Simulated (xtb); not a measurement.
# GFN-FF run of C2H9PSSi (SMILES CSCP[SiH3])

Aim: the energy change on altering one bond length of C2H9PSSi at GFN-FF, from 2 runs. 

Program for the calculation: xtb 6.7.1.

20 further runs of the same task are left out: 20 set aside as unsound or not needed.

## 1. Starting point

C2H9PSSi: 14 atoms, total charge 0, spin state singlet. SMILES: `CSCP[SiH3]`. Geometry: relaxed at GFN2-xTB. This is one conformer, not always the lowest.

Bond lengths: C1–S2 1.811 Å, S2–C3 1.820 Å, C3–P4 1.865 Å, P4–Si5 2.237 Å, C1–H6 1.085 Å, C1–H7 1.088 Å, C1–H8 1.087 Å, C3–H9 1.091 Å, C3–H10 1.091 Å, P4–H11 1.391 Å, Si5–H12 1.460 Å, Si5–H13 1.462 Å, Si5–H14 1.467 Å. Some angles: C1–S2–C3 99.8°, S2–C3–P4 114.2°, C3–P4–Si5 96.7°, S2–C1–H6 106.8°, S2–C1–H7 109.0°, S2–C1–H8 109.7°, S2–C3–H9 108.6°, S2–C3–H10 104.6°, P4–C3–H9 111.6°, P4–C3–H10 108.2°.

## 2. Energy and forces at GFN-FF

Input file xcontrol:

```
$chrg 0
$spin 0
$end
```

Input file in.coord:

```
$coord angs
    -1.5397000     1.0935400     1.8830000  C
     0.1096900     1.7514300     1.5253100  S
     0.4967000     0.8137900     0.0146300  C
     0.4520500    -1.0380000     0.2302100  P
     1.2587600    -1.5571700    -1.7906900  Si
    -1.8910500     1.5978400     2.7767700  H
    -1.4621400     0.0228000     2.0622000  H
    -2.2050600     1.3012900     1.0488700  H
    -0.1752200     1.1416800    -0.7804300  H
     1.5193900     1.1028500    -0.2333000  H
    -0.8851500    -1.1970000    -0.1170700  H
     0.9793600    -2.9748600    -1.9981700  H
     2.6959000    -1.2891900    -1.7556000  H
     0.6464800    -0.7689900    -2.8657000  H
$end
```

Launch:

```sh
$ xtb in.coord --input xcontrol --gfnff --grad -P 1 > in.out 2> xtb.err
```

The program printed (excerpt; [...] marks lines left out):

```text
* xtb version 6.7.1
[...]
         ::                     SUMMARY                     ::
         :::::::::::::::::::::::::::::::::::::::::::::::::::::
         :: total energy              -1.562429712132 Eh    ::
         :: gradient norm              0.038370777980 Eh/a0 ::
         ::.................................................::
         :: bond energy               -1.633608499432 Eh    ::
         :: angle energy               0.020047953786 Eh    ::
         :: torsion energy            -0.000005511365 Eh    ::
         :: repulsion energy           0.065466938752 Eh    ::
         :: electrostat energy        -0.005007217790 Eh    ::
         :: dispersion energy         -0.008854006310 Eh    ::
         :: HB energy                 -0.000000601384 Eh    ::
         :: XB energy                  0.000000000000 Eh    ::
         :: bonded atm energy         -0.000468768389 Eh    ::
         :: external energy            0.000000000000 Eh    ::
         :: add. restraining           0.000000000000 Eh    ::
         :: total charge               0.000000000000 e     ::
[...]
molecular dipole:
                 x           y           z       tot (Debye)
 q only:       -0.142      -0.326      -0.301       1.184
           -------------------------------------------------
          | TOTAL ENERGY               -1.562429712132 Eh   |
          | GRADIENT NORM               0.038370777980 Eh/α |
           -------------------------------------------------
########################################################################
[WARNING] Runtime exception occurred
-1- gfnff_setup: Could not read topology file.
########################################################################
[...]
```

Standard error:

```text
normal termination of xtb
```

Run time: 0.021 s. Hardware: 1 thread of Intel Xeon 6975P-C (Granite Rapids), shared host.

## 3. The distorted shape at the same level

Input file struc.xyz:

```xyz
14

C     -1.94307     1.35313     2.89348
S     -0.29368     2.01102     2.53579
C      0.09333     1.07338     1.02511
P      0.04868    -0.77841     1.24069
Si     1.25876    -1.55717    -1.79069
H     -2.29442     1.85743     3.78725
H     -1.86551     0.28239     3.07268
H     -2.60843     1.56088     2.05935
H     -0.57859     1.40127     0.23005
H      1.11602     1.36244     0.77718
H     -1.28852    -0.93741     0.89341
H      0.97936    -2.97486    -1.99817
H      2.69590    -1.28919    -1.75560
H      0.64648    -0.76899    -2.86570
```

Launch:

```sh
$ xtb struc.xyz --gff --grad | tee run.log
```

The program printed (excerpt; [...] marks lines left out):

```text
* xtb version 6.7.1
[...]
         ::                     SUMMARY                     ::
         :::::::::::::::::::::::::::::::::::::::::::::::::::::
         :: total energy              -1.511706726446 Eh    ::
         :: gradient norm              0.059874438569 Eh/a0 ::
         ::.................................................::
         :: bond energy               -1.588699487312 Eh    ::
         :: angle energy               0.028881043356 Eh    ::
         :: torsion energy             0.000259201181 Eh    ::
         :: repulsion energy           0.061500112242 Eh    ::
         :: electrostat energy        -0.004824687333 Eh    ::
         :: dispersion energy         -0.008221564875 Eh    ::
         :: HB energy                 -0.000000517790 Eh    ::
         :: XB energy                  0.000000000000 Eh    ::
         :: bonded atm energy         -0.000600825916 Eh    ::
         :: external energy            0.000000000000 Eh    ::
         :: add. restraining           0.000000000000 Eh    ::
         :: total charge              -0.000000000000 e     ::
[...]
molecular dipole:
                 x           y           z       tot (Debye)
 q only:       -0.226      -0.213      -0.171       0.902
           -------------------------------------------------
          | TOTAL ENERGY               -1.511706726446 Eh   |
          | GRADIENT NORM               0.059874438569 Eh/α |
           -------------------------------------------------
########################################################################
[WARNING] Runtime exception occurred
-1- gfnff_setup: Could not read topology file.
########################################################################
[...]
```

Standard error:

```text
normal termination of xtb
```

It took 0.021 s on 1 thread of Intel Xeon 6975P-C (Granite Rapids), shared host.

## 4. Results

Level: GFN-FF.

```
                                                          quantity          value
                       first shape: steric energy (arbitrary zero)    -1.56243 Eh
                  first shape: dipole moment (from atomic charges)         1.18 D
                                    first shape: dispersion energy  -23.25 kJ/mol
                             first shape: largest force on an atom     1.155 eV/Å
                   distorted shape: steric energy (arbitrary zero)    -1.51171 Eh
              distorted shape: dipole moment (from atomic charges)         0.90 D
                                distorted shape: dispersion energy  -21.59 kJ/mol
                         distorted shape: largest force on an atom     1.581 eV/Å
energy change with the P4–Si5 bond stretched from 2.237 to 3.356 Å       1.380 eV
```

**Reading.** With the P4–Si5 bond stretched from 2.237 to 3.356 Å the energy rises by 1.38 eV (133 kJ/mol). The first shape isn't relaxed at this level, so the change isn't measured from a minimum. The largest force (first shape) is 1.16 eV/Å: the shape isn't a stationary point for this species at this level.
